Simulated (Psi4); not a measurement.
# GaBH3ClO (SMILES O[B](Cl)[GaH2]): wB97X/6-31G(d) (spherical functions), part 2 of 2

Psi4 1.11. Earlier steps stand in the parts before.

### Step 3. The doublet cation at the same level

File job.py:

```python
import psi4

psi4.set_memory('2200 MB')
psi4.set_num_threads(1)
psi4.core.set_output_file('run.log', False)

geom = psi4.geometry("""
1 2
O
B 1 1.344214
Cl 2 1.788539 1 118.374
Ga 2 2.094733 1 123.37232 3 179.99219
H 1 0.965448 2 114.08867 3 -0.01238
H 4 1.572289 2 121.27201 1 -91.53881
H 4 1.572367 6 117.36431 2 177.5162
symmetry c1
no_reorient
no_com
""")

psi4.set_options({
    'reference': 'uks',
    'puream': True,
    'e_convergence': 1e-09,
    'd_convergence': 1e-08,
    'scf_type': 'pk',
    'dft_radial_points': 99,
    'dft_spherical_points': 590,
    'maxiter': 100,
})

E = psi4.gradient("wb97x/6-31G*")
print('gradient / Eh bohr^-1')
print(E.np.round(6))
```

Command:

```bash
$ python job.py
```

run.log:

```text
gradient() will perform analytic gradient computation.

   => Loading Basis Set <=

    Name: 6-31G*
    Role: ORBITAL
    Keyword: BASIS

         ---------------------------------------------------------
                                   SCF
                              UKS Reference
                        1 Threads,   2098 MiB Core
         ---------------------------------------------------------

  ==> Geometry <==

    Molecular point group: c1
    Full point group: C1

    Geometry (in Angstrom), charge = 1, multiplicity = 2:

       Center              X                  Y                   Z               Mass
    ------------   -----------------  -----------------  -----------------  -----------------
         O           -0.000131340313    -0.519135881758    -2.010042915475    15.994914619570
         B           -0.000131340313    -0.519135881758    -0.665828915475    11.009305360000
         CL          -0.000131340313    -2.092807521536     0.184129509790    34.968852682000
         GA           0.000107112630     1.230204342804     0.486436272388    68.925573500000
         H            0.000059099258    -1.400507730405    -2.404090461906     1.007825032230
         H            1.343567758582     1.891771295719     0.965534758202     1.007825032230
         H           -1.342875970253     1.899426818076     0.956410421006     1.007825032230

  Running in c1 symmetry.

  Rotational constants: A =      0.20404  B =      0.05747  C =      0.04573 [cm^-1]
  Rotational constants: A =   6116.87666  B =   1723.04237  C =   1370.87926 [MHz]
  Nuclear repulsion =  275.852683058120704

  Charge       = 1
  Multiplicity = 2
  Electrons    = 63
  Nalpha       = 32
  Nbeta        = 31

  ==> Algorithm <==

  SCF Algorithm Type is PK.
  DIIS enabled.
  MOM disabled.
  Fractional occupation disabled.
  Guess Type is SAD.
  Energy threshold   = 1.00e-09
  Density threshold  = 1.00e-08
  Integral threshold = 1.00e-12

  ==> Primary Basis <==

  Basis Set: 6-31G*
    Blend: 6-31G*
    Number of shells: 38
    Number of basis functions: 84
    Number of Cartesian functions: 90
    Spherical Harmonics?: true
    Max angular momentum: 2

  ==> DFT Potential <==

   => LibXC <=

    Version 7.1.2

   => Composite Functional: WB97X <=

    wB97X Hyb-GGA Exchange-Correlation Functional

    Deriv               =              1
    GGA                 =           TRUE
    Meta                =          FALSE

    Exchange Hybrid     =           TRUE
    MP2 Hybrid          =          FALSE

   => Exchange-Correlation Functionals <=

    1.0000   wB97X range-separated functional

   => Exact (HF) Exchange <=

    0.8423            HF,LR [omega = 0.3000]
    0.1577               HF

   => LibXC Density Thresholds  <==

    XC_HYB_GGA_XC_WB97X:  1.00E-14

   => Molecular Quadrature <=

    Radial Scheme          =       TREUTLER
    Pruning Scheme         =           NONE
    Nuclear Scheme         =       TREUTLER

    Blocking Scheme        =         OCTREE
    BS radius alpha        =              1
    Pruning alpha          =              1
    Radial Points          =             99
    Spherical Points       =            590
    Total Points           =         390201
    Total Blocks           =           2855
    Max Points             =            256
    Max Functions          =             78
    Weights Tolerance      =       1.00E-15

  ==> Integral Setup <==

  Using in-core PK algorithm.
   Calculation information:
      Number of atoms:                   7
      Number of AO shells:              38
      Number of primitives:            112
      Number of atomic orbitals:        90
      Number of basis functions:        84

      Integral cutoff                 1.00e-12
      Number of threads:                 1

  Performing in-core PK
  Using 19122705 doubles for integral storage.
  We computed 228615 shell quartets total.
  Whereas there are 274911 unique shell quartets.

  Computing range-separated integrals for PK
  We computed 228615 wK shell quartets total.
  Whereas there are 274911 wK unique shell quartets.

  ==> DiskJK: Disk-Based J/K Matrices <==

    J tasked:                  Yes
    K tasked:                  Yes
    wK tasked:                 Yes
    Omega:               3.000E-01
    Memory [MiB]:              893
    Schwarz Cutoff:          1E-12

  Cached 100.0% of DFT collocation blocks in 0.664 [GiB].

  Minimum eigenvalue in the overlap matrix is 1.1021009153E-02.
  Reciprocal condition number of the overlap matrix is 2.4866324808E-03.
    Using symmetric orthogonalization.

  ==> Pre-Iterations <==

  SCF Guess: Superposition of Atomic Densities via on-the-fly atomic UHF (no occupation information).

   -------------------------
    Irrep   Nso     Nmo
   -------------------------
     A         84      84
   -------------------------
    Total      84      84
   -------------------------

  ==> Iterations <==

                        Total Energy        Delta E     RMS |[F,P]|

   @UKS iter SAD: -2482.64709132852204   -2.48265e+03   0.00000e+00
   @UKS iter   1: -2484.27975149426811   -1.63266e+00   3.52997e-02 ADIIS/DIIS
   @UKS iter   2: -2440.94196496950235    4.33378e+01   1.11087e-01 ADIIS
   @UKS iter   3: -2483.95661317372833   -4.30146e+01   4.15731e-02 ADIIS/DIIS
   @UKS iter   4: -2486.32073445197875   -2.36412e+00   1.22317e-03 ADIIS/DIIS
   @UKS iter   5: -2486.33687693179445   -1.61425e-02   5.22366e-04 ADIIS/DIIS
   @UKS iter   6: -2486.34102315647078   -4.14622e-03   3.88741e-04 ADIIS/DIIS
   @UKS iter   7: -2486.34338207125074   -2.35891e-03   2.23646e-04 ADIIS/DIIS
   @UKS iter   8: -2486.34529854223410   -1.91647e-03   1.36052e-04 ADIIS/DIIS
   @UKS iter   9: -2486.34633153999630   -1.03300e-03   5.48637e-05 DIIS
   @UKS iter  10: -2486.34650910460459   -1.77565e-04   1.95010e-05 DIIS
   @UKS iter  11: -2486.34652396674028   -1.48621e-05   1.08512e-05 DIIS
   @UKS iter  12: -2486.34652597310151   -2.00636e-06   4.69933e-06 DIIS
   @UKS iter  13: -2486.34652630041774   -3.27316e-07   2.49154e-06 DIIS
   @UKS iter  14: -2486.34652639358046   -9.31627e-08   7.12025e-07 DIIS
   @UKS iter  15: -2486.34652640726745   -1.36870e-08   3.82341e-07 DIIS
   @UKS iter  16: -2486.34652640967306   -2.40561e-09   1.46549e-07 DIIS
   @UKS iter  17: -2486.34652640989452   -2.21462e-10   4.70129e-08 DIIS
   @UKS iter  18: -2486.34652640992317   -2.86491e-11   2.90495e-08 DIIS
   @UKS iter  19: -2486.34652640992999   -6.82121e-12   1.25171e-08 DIIS
   @UKS iter  20: -2486.34652640993500   -5.00222e-12   7.05066e-09 DIIS
  Energy and wave function converged.

  ==> Post-Iterations <==

   Electrons on quadrature grid:
      Nalpha   =   31.9999999102 ; deviation = -8.977e-08
      Nbeta    =   30.9999999249 ; deviation = -7.513e-08
      Ntotal   =   62.9999998351 ; deviation = -1.649e-07

   @Spin Contamination Metric:   7.345416883E-03
   @S^2 Expected:                7.500000000E-01
   @S^2 Observed:                7.573454169E-01
   @S   Expected:                5.000000000E-01
   @S   Observed:                5.000000000E-01

    Orbital Energies [Eh]
    ---------------------

    Alpha Occupied:

       1A   -372.639411     2A   -101.726868     3A    -46.238291
       4A    -40.995809     5A    -40.994147     6A    -40.991682
       7A    -19.478923     8A     -9.778158     9A     -7.540379
      10A     -7.531099    11A     -7.530400    12A     -7.190309
      13A     -5.881213    14A     -4.170743    15A     -4.166891
      16A     -4.158507    17A     -1.402229    18A     -1.212082
      19A     -1.208511    20A     -1.202696    21A     -1.200993
      22A     -1.200737    23A     -1.189897    24A     -0.936979
      25A     -0.835146    26A     -0.798547    27A     -0.732726
      28A     -0.728533    29A     -0.656504    30A     -0.648156
      31A     -0.630778    32A     -0.627327

    Alpha Virtual:

      33A     -0.204102    34A     -0.175304    35A     -0.083276
      36A     -0.048147    37A     -0.026527    38A     -0.011337
      39A      0.006628    40A      0.017447    41A      0.045762
      42A      0.072272    43A      0.110332    44A      0.128176
      45A      0.264315    46A      0.268407    47A      0.326484
      48A      0.337015    49A      0.366489    50A      0.396088
      51A      0.401914    52A      0.417802    53A      0.451925
      54A      0.481680    55A      0.497315    56A      0.548894
      57A      0.621514    58A      0.685941    59A      0.695321
      60A      0.744583    61A      0.747892    62A      0.868368
      63A      0.878415    64A      0.878866    65A      0.923485
      66A      0.959990    67A      0.987157    68A      1.167793
      69A      1.203011    70A      1.243369    71A      1.345617
      72A      1.529775    73A      1.592133    74A      1.673897
      75A      1.705632    76A      2.055212    77A      2.126064
      78A      2.384984    79A      2.690511    80A      2.698239
      81A      2.752257    82A      2.777662    83A      2.818731
      84A      2.846896

    Beta Occupied:

       1A   -372.639074     2A   -101.725425     3A    -46.237888
       4A    -40.995621     5A    -40.992953     6A    -40.991290
       7A    -19.478245     8A     -9.776962     9A     -7.537042
      10A     -7.529521    11A     -7.529204    12A     -7.186926
      13A     -5.880361    14A     -4.170621    15A     -4.164386
      16A     -4.158158    17A     -1.399793    18A     -1.208976
      19A     -1.206850    20A     -1.200896    21A     -1.200657
      22A     -1.198380    23A     -1.179366    24A     -0.918823
      25A     -0.804525    26A     -0.784661    27A     -0.725844
      28A     -0.708715    29A     -0.645859    30A     -0.639869
      31A     -0.609883

    Beta Virtual:

      32A     -0.365416    33A     -0.200780    34A     -0.156502
      35A     -0.060447    36A     -0.045595    37A     -0.014005
      38A     -0.008345    39A      0.008091    40A      0.022851
      41A      0.047132    42A      0.078073    43A      0.120701
      44A      0.143341    45A      0.265289    46A      0.275511
      47A      0.331880    48A      0.344631    49A      0.371933
      50A      0.400124    51A      0.405646    52A      0.428788
      53A      0.459567    54A      0.493019    55A      0.503292
      56A      0.562930    57A      0.635169    58A      0.695550
      59A      0.700699    60A      0.752603    61A      0.756261
      62A      0.877684    63A      0.881011    64A      0.890392
      65A      0.928954    66A      0.970086    67A      1.000882
      68A      1.179799    69A      1.204276    70A      1.266632
      71A      1.365921    72A      1.535024    73A      1.606158
      74A      1.680005    75A      1.725027    76A      2.068017
      77A      2.131851    78A      2.391228    79A      2.690392
      80A      2.700704    81A      2.752550    82A      2.778556
      83A      2.820079    84A      2.848154

    Final Occupation by Irrep:
              A
    DOCC [    31 ]
    SOCC [     1 ]
    NA   [    32 ]
    NB   [    31 ]

  @UKS Final Energy: -2486.34652640993500

   => Energetics <=

    Nuclear Repulsion Energy =            275.8526830581207037
    One-Electron Energy =               -3991.3557025187637919
    Two-Electron Energy =                1319.3947760093299166
    DFT Exchange-Correlation Energy =     -90.2382829586220225
    Empirical Dispersion Energy =           0.0000000000000000
    VV10 Nonlocal Energy =                  0.0000000000000000
    Total Energy =                      -2486.3465264099349952

  UHF NO Occupations:
  HONO-2 :   30  A 1.9988382
  HONO-1 :   31  A 1.9984232
  HONO-0 :   32  A 1.0000000
  LUNO+0 :   33  A 0.0015768
  LUNO+1 :   34  A 0.0011618
  LUNO+2 :   35  A 0.0005984
  LUNO+3 :   36  A 0.0001851

Computation Completed

Properties will be evaluated at   0.000000,   0.000000,   0.000000 [a0]

Properties computed using the SCF density matrix

 Multipole Moments:

 ------------------------------------------------------------------------------------
     Multipole            Electronic (a.u.)      Nuclear  (a.u.)        Total (a.u.)
 ------------------------------------------------------------------------------------

 L = 1.  Multiply by 2.5417464519 to convert [e a0] to [Debye]
 Dipole X            :         -0.0002643            0.0002479           -0.0000165
 Dipole Y            :          3.3986444           -3.4005042           -0.0018598
 Dipole Z            :          2.7480587           -3.1783437           -0.4302850
 Magnitude           :                                                    0.4302890

 ------------------------------------------------------------------------------------

	total time  =         37 seconds =       0.62 minutes

         ------------------------------------------------------------
                                   SCF GRAD
         ------------------------------------------------------------

  ==> Geometry <==

    Molecular point group: c1
    Full point group: C1

    Geometry (in Angstrom), charge = 1, multiplicity = 2:

       Center              X                  Y                   Z               Mass
    ------------   -----------------  -----------------  -----------------  -----------------
         O           -0.000131340313    -0.519135881758    -2.010042915475    15.994914619570
         B           -0.000131340313    -0.519135881758    -0.665828915475    11.009305360000
         CL          -0.000131340313    -2.092807521536     0.184129509790    34.968852682000
         GA           0.000107112630     1.230204342804     0.486436272388    68.925573500000
         H            0.000059099258    -1.400507730405    -2.404090461906     1.007825032230
         H            1.343567758582     1.891771295719     0.965534758202     1.007825032230
         H           -1.342875970253     1.899426818076     0.956410421006     1.007825032230

  Nuclear repulsion =  275.852683058120704

  ==> Basis Set <==

  Basis Set: 6-31G*
    Blend: 6-31G*
    Number of shells: 38
    Number of basis functions: 84
    Number of Cartesian functions: 90
    Spherical Harmonics?: true
    Max angular momentum: 2

  ==> DirectJKGrad: Integral-Direct SCF Gradients <==

    Gradient:                    1
    J tasked:                  Yes
    K tasked:                  Yes
    wK tasked:                 Yes
    Omega:               3.000E-01
    Integrals threads:           1
    Schwarz Cutoff:          1E-12

  ==> DFT Potential <==

   => LibXC <=

    Version 7.1.2

   => Composite Functional: WB97X <=

    wB97X Hyb-GGA Exchange-Correlation Functional

    Deriv               =              1
    GGA                 =           TRUE
    Meta                =          FALSE

    Exchange Hybrid     =           TRUE
    MP2 Hybrid          =          FALSE

   => Exchange-Correlation Functionals <=

    1.0000   wB97X range-separated functional

   => Exact (HF) Exchange <=

    0.8423            HF,LR [omega = 0.3000]
    0.1577               HF

   => LibXC Density Thresholds  <==

    XC_HYB_GGA_XC_WB97X:  1.00E-14

   => Molecular Quadrature <=

    Radial Scheme          =       TREUTLER
    Pruning Scheme         =           NONE
    Nuclear Scheme         =       TREUTLER

    Blocking Scheme        =         OCTREE
    BS radius alpha        =              1
    Pruning alpha          =              1
    Radial Points          =             99
    Spherical Points       =            590
    Total Points           =         390201
    Total Blocks           =           2855
    Max Points             =            256
    Max Functions          =             78
    Weights Tolerance      =       1.00E-15

  -Total Gradient:
     Atom            X                  Y                   Z
    ------   -----------------  -----------------  -----------------
       1       -0.000001867762    -0.030142813817    -0.039785863738
       2        0.000013560066     0.082898120369     0.057516276662
       3        0.000006999538    -0.033964985979    -0.006940639627
       4       -0.000005740828    -0.046784077676    -0.034710491073
       5       -0.000005695522     0.005241074357     0.006828216137
       6       -0.006904411189     0.011436170728     0.008607101539
       7        0.006896928968     0.011421734976     0.008655675204

	total time  =         20 seconds =       0.33 minutes
```

On the terminal:

```text
gradient / Eh bohr^-1
[[-2.0000e-06 -3.0143e-02 -3.9786e-02]
 [ 1.4000e-05  8.2898e-02  5.7516e-02]
 [ 7.0000e-06 -3.3965e-02 -6.9410e-03]
 [-6.0000e-06 -4.6784e-02 -3.4710e-02]
 [-6.0000e-06  5.2410e-03  6.8280e-03]
 [-6.9040e-03  1.1436e-02  8.6070e-03]
 [ 6.8970e-03  1.1422e-02  8.6560e-03]]
```

It took 59 s on 1 thread of Intel Xeon Platinum 8259CL at 2.50GHz (Skylake/Cascade Lake), shared host; peak memory 1.1 GiB.

### Step 4. Results

The summary covers parts 1 to 2.

Level: wB97X/6-31G* (spherical functions).

```
                                          quantity           value
                    singlet GaBH3ClO: total energy  -2486.71177 Eh
                   singlet GaBH3ClO: dipole moment          1.60 D
                     singlet GaBH3ClO: HOMO energy        -9.91 eV
                     singlet GaBH3ClO: LUMO energy         0.17 eV
                   singlet GaBH3ClO: HOMO–LUMO gap        10.08 eV
        singlet GaBH3ClO: largest force on an atom      0.248 eV/Å
                      doublet cation: total energy  -2486.34653 Eh
doublet cation: HOMO energy (highest over α and β)       -16.60 eV
 doublet cation: LUMO energy (lowest over α and β)        -9.94 eV
                              doublet cation: ⟨S²⟩           0.757
          doublet cation: largest force on an atom      5.188 eV/Å
vertical ionisation energy (to the doublet cation)        9.939 eV
```

In words: Removing an electron at fixed nuclei costs 9.94 eV (229 kcal/mol). The negative HOMO energy of the first species, 9.91 eV, lies 0.03 eV below that difference.
